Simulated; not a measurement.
# CsHf3Cd: the cost of one run

Program: an electronic-structure code. Level of theory: DFT PBE, scalar-relativistic, plane waves, PAW. These are calculated values, not measurements.

2 further runs of the same task are left out: 1 that didn't finish, 1 set aside as unsound or not needed.

## 1. The system as given

It takes space group Pm-3m (No. 221, cubic). Conventional cell: a = 4.926 Å, b = 4.926 Å, c = 4.926 Å, α = 90.00°, β = 90.00°, γ = 90.00°. Around Cs (site symmetry m-3m) lie 12 Hf at 3.48 Å. Hf (site symmetry 4/mmm) has 2 Cd at 2.46 Å in its first shell of neighbours. Cd (site symmetry m-3m) has 6 Hf at 2.46 Å in its first shell of neighbours.

Coordinates:

```cif
data_structure
_symmetry_space_group_name_H-M 'P 1'
_symmetry_Int_Tables_number 1
_cell_length_a 4.9258
_cell_length_b 4.9258
_cell_length_c 4.9258
_cell_angle_alpha 90.000
_cell_angle_beta 90.000
_cell_angle_gamma 90.000
_cell_volume 119.52
loop_
_atom_site_label
_atom_site_type_symbol
_atom_site_fract_x
_atom_site_fract_y
_atom_site_fract_z
_atom_site_occupancy
Cs1 Cs 0.50000 0.50000 0.50000 1
Hf1 Hf 0.50000 0.00000 0.00000 1
Hf2 Hf 0.00000 0.50000 0.00000 1
Hf3 Hf 0.00000 0.00000 0.50000 1
Cd1 Cd 0.00000 0.00000 0.00000 1
```

A structure generator made this guess: species swapped into a database cell of EuNbO3 (Pm-3m, No. 221), with Cs on the Eu sites, Cd on the Nb sites and Hf on the O sites. Its size is a rough estimate.

## 2. A first look at the guess

Contents of input.yaml:

```yaml
crystal:
  lattice:
    - [4.92578656, 0.0, 0.0]
    - [0.0, 4.92578656, 0.0]
    - [0.0, 0.0, 4.92578656]
  atoms:
    - { symbol: Cs, position: [0.5, 0.5, 0.5] }
    - { symbol: Hf, position: [0.5, 0.0, 0.0] }
    - { symbol: Hf, position: [0.0, 0.5, 0.0] }
    - { symbol: Hf, position: [0.0, 0.0, 0.5] }
    - { symbol: Cd, position: [0.0, 0.0, 0.0] }
basis:
  ecutwfc: 420
kpoints:
  mp_grid: { grid: [4, 4, 4] }
hamiltonian:
  xc: pbe
scf:
  occupations: { method: gaussian, width: 0.1 }
  lower_state_search: "off"
output:
  forces: true
  stress: true
  eigenvalues: true
```

Command:

```
dft run input.yaml --threads 1 --pin off --max-ram 2560MiB --backend cpu --events-out ev --progress --plain --runs-dir out
```

**Question.** How long does this run take on 1 thread of Intel Xeon 6975P-C (Granite Rapids), shared host, and how much memory does it need?

About 2.3 s, with a peak of 0.5 GiB.
